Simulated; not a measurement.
# Si2Ni: relaxing cell and atoms, part 2 of 4

The task, for Si2Ni: 4 runs in a chain (relaxing cell and atoms).

DFT PBEsol, scalar-relativistic, plane waves, PAW. The steps go on from the part before.

## Step 3: Relaxing cell and atoms

It takes the final geometry of step 2: the cell is strained.

input.yaml

```yaml
crystal:
  lattice:
    - [3.8305336274, 0.0, 0.0]
    - [-1.9152668137, 3.3173394314, 0.0]
    - [0.0, 0.0, 9.3001908245]
  atoms:
    - { symbol: Si, position: [0.6666666667, 0.3333333333, 0.0833281034] }
    - { symbol: Ni, position: [0.0, 0.0, 0.1666666667] }
    - { symbol: Si, position: [0.3333333333, 0.6666666667, 0.2500052299] }
    - { symbol: Si, position: [0.0, 0.0, 0.4166614368] }
    - { symbol: Ni, position: [0.3333333333, 0.6666666667, 0.5] }
    - { symbol: Si, position: [0.6666666667, 0.3333333333, 0.5833385632] }
    - { symbol: Si, position: [0.3333333333, 0.6666666667, 0.7499947701] }
    - { symbol: Ni, position: [0.6666666667, 0.3333333333, 0.8333333333] }
    - { symbol: Si, position: [0.0, 0.0, 0.9166718966] }
scf:
  occupations: { method: methfessel_paxton, width: 0.1 }
output:
  forces: true
  stress: true
  eigenvalues: true
kpoints:
  mp_grid: { grid: [18, 18, 6] }
hamiltonian:
  xc: pbesol
relax:
  f_tol: 0.005
  adjacent_minimum: "off"
  cell: { stress_tol: 0.03, fix: [a, b, alpha, beta, gamma] }
```

On the command line:

```
> dft run input.yaml --threads 4 --pin off --max-ram 10240MiB --backend cpu --events-out ev --progress --plain --runs-dir out
```

Standard output:

```text
Warning: RAYON_NUM_THREADS=4 ignored (pool sized by the plan → 4); use --threads N
Engine: dft, x86_64-unknown-linux-gnu
Pseudopotentials: kind: paw
Pseudopotential: Si, paw, valence charge 4, recommended cutoff 420 eV (normal), Si.paw
Pseudopotential: Ni, paw, valence charge 18, recommended cutoff 420 eV (normal), Ni.paw
Functional definition: PBEsol
  exchange = pbesol_x
  correlation = pbesol_c
Crystal: 9 atoms, lattice volume = 118.179 Å³
Basis set: ecut = 420 eV, 2287 PW (Γ), exchange–correlation on 54×54×128 points (8 copies of the dense FFT grid, shifted against one another)
Bands: 48, of which v1, the nominal top of the filled ones, is band 39 counted from 1 (38 counted from 0)
Symmetry: 36 space group operations
Space group: R-3m (ITA 166), of the structure as read, at distance tolerance 4.9e-5 Å
k-points: 202 of 1944
Non-local potential: Si, projectors of the file, l = 0: 2, l = 1: 2, l = 2: 2
Non-local potential: Ni, projectors of the file, l = 0: 3, l = 1: 2, l = 2: 3, l = 3: 1
PAW form: soft (Blöchl's): semilocal exchange-correlation on the pseudo side does not see the compensation charge
PAW frozen core: Si, regenerated for the run's functional, and the local potential with it (the file was generated under x = pbe(κ = 0.804, μ = 0.2195149727645171), c = pbe(β = 0.06672455060314922))
PAW frozen core: Ni, regenerated for the run's functional, and the local potential with it (the file was generated under x = pbe(κ = 0.804, μ = 0.2195149727645171), c = pbe(β = 0.06672455060314922))
PAW one-centre angular grid: Si, 110 points (default); XC on 64 Gauss nodes
PAW one-centre angular grid: Ni, 590 points (default); XC on 64 Gauss nodes
Initial density: superposition of atomic densities (neutral atoms: chi_scale 0, normalization atom), corrected by the library's trained network
Initial wavefunctions: pseudopotential atomic-orbital guess
Functional: x = pbesol(κ = 0.804, μ = 0.12345679012345678), c = pbesol(β = 0.046)
SCF iter   1: F=—  HF=-21147.986557 eV  |F-HF|=—  |Δ(HF+E_count)|=         —  Δρ=2.17e-2  dr2=3.40e-1  ethr=1.77e-3  ⟨swp⟩=8.0  Hψ=41894  notcnv=0  defer=5
preconditioner: auto → Kerker (q_TF=auto, 2.546 Å⁻¹)  [metal: Δε(μ)=0.001 eV  Ē_g=7.424 eV  σ=0.100 eV  W_gap=0.01  n_scr=36 (ndim 8)  ℏωp=25.1 eV  f_vac=0.000  D(μ)=2.52/eV (n_scr^D=10)]
SCF iter   2: F=—  HF=-21147.946042 eV  |F-HF|=—  |Δ(HF+E_count)|=   4.05e-2  S|Δr|=    0.00e0  Δρ=5.23e-3  dr2=2.33e-2  ethr=4.36e-4  ⟨swp⟩=2.6  Hψ=14907  notcnv=0  defer=513
SCF iter   3: F=—  HF=-21147.943503 eV  |F-HF|=—  |Δ(HF+E_count)|=   2.54e-3  S|Δr|=    0.00e0  Δρ=1.06e-3  dr2=1.27e-3  ethr=2.99e-5  ⟨swp⟩=1.2  Hψ=9747  notcnv=0  defer=513
SCF iter   4: F=—  HF=-21147.943262 eV  |F-HF|=—  |Δ(HF+E_count)|=   2.41e-4  S|Δr|=    0.00e0  Δρ=1.43e-4  dr2=9.45e-6  ethr=1.62e-6  ⟨swp⟩=2.0  Hψ=13648  notcnv=0  defer=513
SCF iter   5: F=—  HF=-21147.943302 eV  |F-HF|=—  |Δ(HF+E_count)|=   3.96e-5  S|Δr|=    0.00e0  Δρ=1.13e-4  dr2=7.54e-6  ethr=1.21e-8  ⟨swp⟩=2.0  Hψ=17107  notcnv=0  defer=513
SCF iter   6: F=—  HF=-21147.943301 eV  |F-HF|=—  |Δ(HF+E_count)|=   7.95e-7  S|Δr|=    0.00e0  Δρ=1.02e-5  dr2=1.12e-7  ethr=9.67e-9  ⟨swp⟩=2.0  Hψ=12140  notcnv=0  defer=513
SCF iter   7: F=-21147.943301 eV  HF=-21147.943301 eV  |F-HF|=2.46e-9  |Δ(HF+E_count)|=   9.30e-8  S|Δr|=    0.00e0  Δρ=1.88e-6  dr2=4.86e-9  ethr=1.28e-10  ⟨swp⟩=10.1  Hψ=42286  notcnv=0
SCF 1 converged in 7 iterations: F = -21147.943301 eV  dr2 = 4.86e-9
relax step   1: F+E_penalty+E_count = -21147.94330107 eV  Δ(F+E_penalty+E_count) = +0.000e0 eV  max|allowed force component| = 7.258e-2 eV/Å  Δτ_max = 0.0000 Å  P = -0.946 GPa  Ω = 118.179 Å³  fix = [a, b, alpha, beta, gamma]  reactions: a -1.723, b -1.723 GPa  (7 SCF iters, dr2 threshold 1.00e-7 eV, accepted)
Crystal: 9 atoms, lattice volume = 118.212 Å³
Initial density: handed on by an earlier stage of this run
Initial wavefunctions: those handed on with the density
iter 1 solved again at ethr=4.29e-8 eV; its pass at ethr=3.10e-3 eV (dr2=3.35e-5 eV) is discarded
SCF iter   1: F=—  HF=-21147.944181 eV  |F-HF|=—  |Δ(HF+E_count)|=         —  Δρ=2.05e-4  dr2=3.86e-5  ethr=4.29e-8  ⟨swp⟩=2.7  Hψ=43273  notcnv=0
preconditioner: auto → Kerker (q_TF=auto, 2.546 Å⁻¹)  [metal: Δε(μ)=0.008 eV  Ē_g=7.460 eV  σ=0.100 eV  W_gap=0.07  n_scr=36 (ndim 8)  ℏωp=25.1 eV  f_vac=0.001  D(μ)=2.58/eV (n_scr^D=10)]
SCF iter   2: F=—  HF=-21147.944181 eV  |F-HF|=—  |Δ(HF+E_count)|=   6.88e-7  S|Δr|=    0.00e0  Δρ=1.12e-4  dr2=1.43e-5  ethr=4.29e-8  ⟨swp⟩=1.1  Hψ=9749  notcnv=0
SCF iter   3: F=-21147.944175 eV  HF=-21147.944176 eV  |F-HF|=8.72e-7  |Δ(HF+E_count)|=   4.47e-6  S|Δr|=    0.00e0  Δρ=3.32e-5  dr2=8.84e-7  ethr=1.15e-9  ⟨swp⟩=4.6  Hψ=44991  notcnv=0
SCF 2 converged in 3 iterations: F = -21147.944175 eV  dr2 = 8.84e-7
relax step   2: F+E_penalty+E_count = -21147.94417530 eV  Δ(F+E_penalty+E_count) = -8.742e-4 eV  max|allowed force component| = 4.318e-2 eV/Å  Δτ_max = 0.0023 Å  P = -0.992 GPa  Ω = 118.212 Å³  energy of the carried Pulay correction = -1.043e-5 eV  fix = [a, b, alpha, beta, gamma]  reactions: a -1.670, b -1.670 GPa  (3 SCF iters, dr2 threshold 9.00e-7 eV, accepted)
Crystal: 9 atoms, lattice volume = 118.264 Å³
iter 1 solved again at ethr=1.12e-7 eV; its pass at ethr=3.10e-3 eV (dr2=8.73e-5 eV) is discarded
SCF iter   1: F=—  HF=-21147.944667 eV  |F-HF|=—  |Δ(HF+E_count)|=         —  Δρ=3.24e-4  dr2=9.85e-5  ethr=1.12e-7  ⟨swp⟩=2.5  Hψ=43198  notcnv=0
preconditioner: auto → Kerker (q_TF=auto, 2.545 Å⁻¹)  [metal: Δε(μ)=0.009 eV  Ē_g=7.456 eV  σ=0.100 eV  W_gap=0.08  n_scr=36 (ndim 8)  ℏωp=25.1 eV  f_vac=0.001  D(μ)=2.57/eV (n_scr^D=10)]
SCF iter   2: F=—  HF=-21147.944655 eV  |F-HF|=—  |Δ(HF+E_count)|=   1.22e-5  S|Δr|=    0.00e0  Δρ=1.74e-4  dr2=3.54e-5  ethr=1.12e-7  ⟨swp⟩=1.1  Hψ=9783  notcnv=0
SCF iter   3: F=—  HF=-21147.944644 eV  |F-HF|=—  |Δ(HF+E_count)|=   1.07e-5  S|Δr|=    0.00e0  Δρ=7.25e-5  dr2=4.06e-6  ethr=4.54e-8  ⟨swp⟩=2.1  Hψ=14549  notcnv=0
SCF iter   4: F=-21147.944643 eV  HF=-21147.944643 eV  |F-HF|=5.32e-8  |Δ(HF+E_count)|=   9.49e-7  S|Δr|=    0.00e0  Δρ=1.00e-5  dr2=1.20e-7  ethr=4.23e-10  ⟨swp⟩=4.8  Hψ=43544  notcnv=0
SCF 3 converged in 4 iterations: F = -21147.944643 eV  dr2 = 1.20e-7
relax step   3: F+E_penalty+E_count = -21147.94464323 eV  Δ(F+E_penalty+E_count) = -4.679e-4 eV  max|allowed force component| = 5.994e-5 eV/Å  Δτ_max = 0.0033 Å  P = -1.065 GPa  Ω = 118.264 Å³  energy of the carried Pulay correction = -2.694e-5 eV  fix = [a, b, alpha, beta, gamma]  reactions: a -1.596, b -1.596 GPa  (4 SCF iters, dr2 threshold 3.30e-7 eV, accepted)
Initial wavefunctions: pseudopotential atomic-orbital guess (no wavefunctions were taken with the density)
iter 1 solved again at ethr=3.60e-6 eV; its pass at ethr=3.10e-3 eV (dr2=2.81e-3 eV) is discarded
SCF iter   1: F=—  HF=-21147.944638 eV  |F-HF|=—  |Δ(HF+E_count)|=         —  Δρ=1.28e-4  dr2=5.40e-7  ethr=3.60e-6  ⟨swp⟩=2.7  Hψ=61445  notcnv=0
eigensolver tolerance schedule: the retry pair's looser diagonalisation over-reported the residual by 5199.62 of it (diagonalisation noise at an unbounded share of the residual, at the tolerance the schedule requests for it); recorded, not acted on — ethr = c·dr2/N_el stays at c = 1.0e-1
preconditioner: auto → Kerker (q_TF=auto, 2.545 Å⁻¹)  [metal: Δε(μ)=0.007 eV  Ē_g=7.457 eV  σ=0.100 eV  W_gap=0.06  n_scr=36 (ndim 8)  ℏωp=25.1 eV  f_vac=0.001  D(μ)=2.57/eV (n_scr^D=10)]
SCF iter   2: F=—  HF=-21147.944663 eV  |F-HF|=—  |Δ(HF+E_count)|=   2.49e-5  S|Δr|=    0.00e0  Δρ=6.52e-5  dr2=1.41e-7  ethr=6.92e-10  ⟨swp⟩=3.0  Hψ=21826  notcnv=0
SCF iter   3: F=—  HF=-21147.944670 eV  |F-HF|=—  |Δ(HF+E_count)|=   7.28e-6  S|Δr|=    0.00e0  Δρ=4.70e-6  dr2=1.98e-8  ethr=1.80e-10  ⟨swp⟩=1.0  Hψ=9715  notcnv=0
SCF iter   4: F=—  HF=-21147.944670 eV  |F-HF|=—  |Δ(HF+E_count)|=   1.94e-9  S|Δr|=    0.00e0  Δρ=1.87e-6  dr2=3.30e-9  ethr=2.54e-11  ⟨swp⟩=2.1  Hψ=11195  notcnv=0
SCF iter   5: F=—  HF=-21147.944670 eV  |F-HF|=—  |Δ(HF+E_count)|=   3.49e-9  S|Δr|=    0.00e0  Δρ=6.70e-7  dr2=3.68e-10  ethr=4.24e-12  ⟨swp⟩=2.0  Hψ=14895  notcnv=0
SCF iter   6: F=—  HF=-21147.944670 eV  |F-HF|=—  |Δ(HF+E_count)|=  2.18e-11  S|Δr|=    0.00e0  Δρ=1.50e-7  dr2=2.13e-11  ethr=1.00e-12  ⟨swp⟩=4.7  Hψ=43285  notcnv=0
SCF iter   7: F=-21147.944670 eV  HF=-21147.944670 eV  |F-HF|=3.64e-12  |Δ(HF+E_count)|=  3.64e-12  S|Δr|=    0.00e0  Δρ=5.75e-8  dr2=2.31e-12  ethr=1.00e-12  ⟨swp⟩=4.0  Hψ=31560  notcnv=0
SCF 4 converged in 7 iterations: F = -21147.944670 eV  dr2 = 2.31e-12
relax step   4: F+E_penalty+E_count = -21147.94467007 eV  Δ(F+E_penalty+E_count) = -2.684e-5 eV  max|allowed force component| = 1.061e-4 eV/Å  Δτ_max = 0.0000 Å  P = -1.064 GPa  Ω = 118.264 Å³  fix = [a, b, alpha, beta, gamma]  reactions: a -1.596, b -1.596 GPa  stress off target by 1.52e-3 GPa on what of the cell is left free  SCF on the basis re-selected at this cell (its energy is not comparable with the rows above)  (7 SCF iters)
basis re-selected at this cell: Δ(F+E_penalty+E_count) = -2.684e-5 eV, ΔP = +0.001 GPa vs the last step (what re-selecting the basis moved, of the pressure what is left beyond the Pulay correction that the steps carried, after the strain that the cell walked since its last selection, with what the two solves' SCF thresholds leave and, on support functions, any second-order correction that the steps lacked; it is no measure of the basis error at this ecutwfc). This SCF's stress stands 1.52e-3 GPa from its target on what of the cell is left free (relax.cell.stress_tol is 3.00e-2 GPa) and its largest allowed force component is 1.06e-4 eV/Å (relax.f_tol is 5.00e-3 eV/Å): within both
SCF converged after 7 iterations
Stability not checked: this state was not tested for a lower state beside it, because cold or Methfessel-Paxton smearing, or corrected tetrahedra, fill the levels in a way that the test cannot read (fill_not_monotonic; see scf.lower_state_search)
Free energy (F): -21147.944670 eV
Harris-Foulkes:  -21147.944670 eV  (|F-HF|=3.64e-12)
Internal energy: -21147.944354 eV  (E = F + TS)
E sigma→0 (E₀):  -21147.944591 eV
Entropy (-TS):   -0.000316 eV (-0.035 meV/atom)
Fermi energy:    13.221004 eV
--- Per-component energies (eV) ---
  E_band       = -1034.342871
  E_kinetic    = 1113.353693
  E_local      = -14710.864360  (includes V_loc(G=0)·N_el)
  E_nonlocal   = 2042.112803
  E_hartree    = 6356.796164
  E_xc         = -595.010633
  E_vxc        = -627.063555  (∫ρ·V_xc dr)
  E_paw        = -7766.697273  (= ΣΔE_a)
  E_vpaw       = -1565.475040  (= ΣTr[D̂ρ^β])
  E_aug_tail   = 0.001453  (compensation charges beyond the density's cutoff)
  E_ewald      = -7588.417430
  E_core_change = 0.781230  (= ΣΔE_core)
  E_smearing   = -0.000316  (= −TS)
  E_closure    = -0.000000  (closes the sum)
  Σ components = -21147.944670   (vs F -21147.944670, Δ=0.00e0)
--- Forces (eV/Å), atoms counted from 1 ---
  atom   1  Si     0.00000000    -0.00000000    -0.00010609
  atom   2  Ni     0.00000000     0.00000000     0.00000000
  atom   3  Si     0.00000000     0.00000000     0.00010609
  atom   4  Si     0.00000000    -0.00000000    -0.00010609
  atom   5  Ni     0.00000000     0.00000000     0.00000000
  atom   6  Si     0.00000000     0.00000000     0.00010609
  atom   7  Si     0.00000000    -0.00000000    -0.00010609
  atom   8  Ni     0.00000000     0.00000000     0.00000000
  atom   9  Si     0.00000000     0.00000000     0.00010609
  max |Σ_I F_I| component: 1.11e-16 eV/Å
--- Stress (GPa, compression-positive) ---
       -1.595863      -0.000000       0.000000
       -0.000000      -1.595863      -0.000000
        0.000000      -0.000000      -0.001516
  P = ⅓ Tr σ = -1.0644 GPa (-10.644 kbar)
--- Band table (eV; the first three rows and the last of 202) ---
  k-point 0: bands = ["-91.1160", "-91.1160", "-91.1160", "-51.6620", "-51.6620", "-51.6620", "-51.6620", "-51.6619", "-51.6619", "-51.6593", "-51.6593", "-51.6586", "-0.6736", "0.9560", "0.9560", "5.2497", "5.2497", "7.9681", "7.9681", "8.0009", "8.3147", "8.3147", "8.3147", "8.3147", "9.6619", "9.6619", "9.6619", "9.6619", "9.6891", "9.6891", "10.0097", "10.0097", "12.4239", "12.4239", "12.4239", "12.4239", "12.9396", "14.5932", "14.5932", "14.9204", "14.9204", "15.0015", "15.2667", "15.2667", "15.2667", "15.2667", "15.3930", "15.3930"]
  k-point 1: bands = ["-91.1160", "-91.1160", "-91.1160", "-51.6620", "-51.6620", "-51.6620", "-51.6620", "-51.6619", "-51.6619", "-51.6595", "-51.6592", "-51.6586", "-0.6271", "0.4681", "1.5172", "4.4783", "5.9900", "7.9079", "7.9829", "7.9829", "8.2495", "8.2495", "8.3580", "8.3580", "9.6128", "9.6128", "9.6796", "9.6796", "9.6947", "9.7477", "9.7477", "10.4738", "12.0683", "12.0683", "12.8333", "12.8333", "12.9218", "14.2806", "14.3749", "14.6052", "14.6052", "14.7472", "15.1066", "15.1066", "15.5011", "15.5011", "15.7199", "15.7199"]
  k-point 2: bands = ["-91.1160", "-91.1160", "-91.1160", "-51.6620", "-51.6620", "-51.6619", "-51.6619", "-51.6619", "-51.6619", "-51.6596", "-51.6590", "-51.6587", "-0.4882", "0.0619", "2.1292", "3.7279", "6.6565", "7.6386", "8.0258", "8.0258", "8.1705", "8.1705", "8.3803", "8.3803", "9.5133", "9.6045", "9.6045", "9.6546", "9.6546", "9.8380", "9.8380", "11.0951", "11.8131", "11.8131", "12.5993", "13.2665", "13.2665", "13.7821", "14.1145", "14.1558", "14.1558", "14.8333", "15.0145", "15.0145", "15.8027", "15.8027", "15.8167", "16.1079"]
  k-point 201: bands = ["-91.1160", "-91.1160", "-91.1160", "-51.6625", "-51.6625", "-51.6625", "-51.6624", "-51.6624", "-51.6624", "-51.6590", "-51.6590", "-51.6590", "3.5722", "3.5722", "3.5722", "3.8644", "3.8644", "3.8644", "7.0835", "7.0835", "7.0835", "7.1777", "7.1777", "7.1777", "9.0610", "9.0610", "9.0610", "9.5598", "9.5598", "9.5598", "9.7657", "9.7657", "9.7657", "10.2625", "10.2625", "10.2625", "10.9263", "10.9263", "10.9263", "14.8939", "14.8939", "14.8939", "15.4174", "15.4174", "15.4174", "18.7590", "18.7590", "18.7590"]
--- Relaxed structure (3 steps of the walk, 3 accepted, 1 SCFs on fresh bases) ---
  F+E_penalty+E_count = -21147.94467007 eV   max|allowed force component| = 1.061e-4 eV/Å   (the final SCF, on the basis selected at the relaxed cell)
  cell:  # Å, volume = 118.2637 Å³
    - [3.83053362741215, -4.573318304760166e-100, 1.582632115382476e-82]
    - [-1.915266813706075, 3.3173394313894775, -1.3260958932804383e-82]
    - [3.842488308341235e-82, -1.499260061546102e-82, 9.306840607900545]
  atoms:
    - { symbol: Si, position: [0.6666666666666666, 0.3333333333333333, 0.08392816228872892] }
    - { symbol: Ni, position: [2.053604733916674e-35, -2.736235601458608e-35, 0.16666666666666669] }
    - { symbol: Si, position: [0.3333333333333333, 0.6666666666666666, 0.24940517104460444] }
    - { symbol: Si, position: [1.0783143888036095e-19, 4.886950941653491e-34, 0.4172614956220622] }
    - { symbol: Ni, position: [0.3333333333333333, 0.6666666666666666, 0.49999999999999994] }
    - { symbol: Si, position: [0.6666666666666666, 0.3333333333333333, 0.5827385043779377] }
    - { symbol: Si, position: [0.3333333333333333, 0.6666666666666666, 0.7505948289553956] }
    - { symbol: Ni, position: [0.6666666666666666, 0.3333333333333333, 0.8333333333333333] }
    - { symbol: Si, position: [-1.0783143888036076e-19, -7.240399137574985e-34, 0.916071837711271] }
```

It took 47 s on 4 threads of Intel Xeon 6975P-C (Granite Rapids), shared host; peak memory 1.1 GiB.

The steps of the relaxation:

```
step  energy from step 1 (eV/cell)  largest force component (eV/Å)  pressure (GPa)  volume (Å³)
   1                        0.0000                          0.0726           -0.95       118.18
   2                       -0.0009                          0.0432           -0.99       118.21
   3                       -0.0013                          0.0001           -1.06       118.26
   4                       -0.0014                          0.0001           -1.06       118.26
```

Step 1 is the start. Step 4 repeats the geometry before it on a plane-wave basis chosen anew for that cell, so its energy need not be comparable with the rows above.

|  | before | after | change |
| --- | --- | --- | --- |
| a (Å) | 3.831 | 3.831 | 0.0 % |
| b (Å) | 3.831 | 3.831 | 0.0 % |
| c (Å) | 9.300 | 9.307 | +0.1 % |
| volume (Å³/atom) | 13.13 | 13.14 | +0.1 % |
| shortest distance (Å) | 2.325 | 2.332 | +0.3 % |
| space group (0.01 Å) | R-3m | R-3m | same |

The run keeps the 36 symmetry operations of the start, so it could not have lowered the symmetry.

[end of part 2 of 4]
